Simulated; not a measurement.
From input file to script: ClH3OSSi, SMILES O[SiH](S)Cl.

```yaml
crystal:
  periodic: [false, false, false]
  atoms:
    - { symbol: O, position_ang: [0.0747, 1.5819, -0.4876] }
    - { symbol: Si, position_ang: [0.0769, 0.2148, 0.3596] }
    - { symbol: S, position_ang: [0.6754, -1.319, -0.98] }
    - { symbol: Cl, position_ang: [-1.7655, -0.1354, 0.9373] }
    - { symbol: H, position_ang: [-0.5181, 1.5824, -1.3168] }
    - { symbol: H, position_ang: [0.9604, 0.3364, 1.5435] }
    - { symbol: H, position_ang: [0.5576, -2.3291, -0.1016] }
basis:
  gaussian:
    orbitals: "6-31G*"
hamiltonian:
  xc: pbe0
  dispersion: d4
md:
  timestep: 0.5
  n_steps: 20
  ensemble: nvt_nose_hoover
  temperature: 300.0
  nose_hoover:
    tau: 10.0
  initial_velocities: maxwell_boltzmann
  seed: 43
```

The script, `md_clh3ossi.py`:
```python
"""Molecular dynamics of one ClH3OSSi molecule."""

import dft
import numpy as np


def main() -> None:
    geometry_ang = [
        ("O", (0.0747, 1.5819, -0.4876)),
        ("Si", (0.0769, 0.2148, 0.3596)),
        ("S", (0.6754, -1.319, -0.98)),
        ("Cl", (-1.7655, -0.1354, 0.9373)),
        ("H", (-0.5181, 1.5824, -1.3168)),
        ("H", (0.9604, 0.3364, 1.5435)),
        ("H", (0.5576, -2.3291, -0.1016)),
    ]
    system = dft.Crystal.molecule()
    for symbol, xyz in geometry_ang:
        system = system.atom(symbol, xyz)

    calc = (
        system.calculation()
        .basis(gaussian="6-31G*")
        .functional("pbe0", dispersion="d4")
        .md("nvt_nose_hoover", timestep=0.5, steps=20, temperature=300, initial_velocities="maxwell_boltzmann", seed=43, thermostat_time=10)
    )
    frames = []
    calc.session().plan().execute(on_event=lambda e: frames.append(e["data"]) if e["event"] == "md_step" else None)
    print("t (fs)   E_pot (eV)      E_kin (eV)   T (K)   d(0-1) (A)")
    for f in frames[::2]:
        xyz = np.array(f["positions_ang"])
        print(f"{f['time_fs']:6.2f} {f['lagrangian_ev']:14.5f} {f['e_kin_ev']:10.5f} {f['temperature_k']:8.1f} {np.linalg.norm(xyz[0] - xyz[1]):9.4f}")
    kept = np.array([f["conserved_ev"] for f in frames])
    print(f"conserved energy moves by at most {1000 * np.ptp(kept):.3f} meV")


if __name__ == "__main__":
    main()
```

```console
$ python md_clh3ossi.py
t (fs)   E_pot (eV)      E_kin (eV)   T (K)   d(0-1) (A)
  0.00   -33319.80415    0.19389    300.0    1.6083
  1.00   -33319.82958    0.21826    337.7    1.6106
  2.00   -33319.83751    0.22468    347.6    1.6142
  3.00   -33319.78617    0.17349    268.4    1.6184
  4.00   -33319.74793    0.13607    210.5    1.6229
  5.00   -33319.78933    0.17599    272.3    1.6272
  6.00   -33319.82377    0.21033    325.4    1.6314
  7.00   -33319.79730    0.18549    287.0    1.6359
  8.00   -33319.76238    0.15214    235.4    1.6407
  9.00   -33319.77237    0.16332    252.7    1.6459
 10.00   -33319.81953    0.21172    327.6    1.6511
conserved energy moves by at most 2.582 meV
```

What to keep in mind:
- The settings weren't tested for convergence.
- The trajectory is only some femtoseconds long, so its temperature is not equilibrated; where the script doesn't relax first, it starts from a rough generated geometry.
- The temperature counts the internal degrees of freedom alone.
- Run time: 69 s on 1 thread of Intel(R) Xeon(R) Platinum 8375C CPU @ 2.90GHz (Ice Lake), with other jobs on the host, peak memory 0.23 GiB.

(Lines on the test bed's own set-up are left out of the output.)
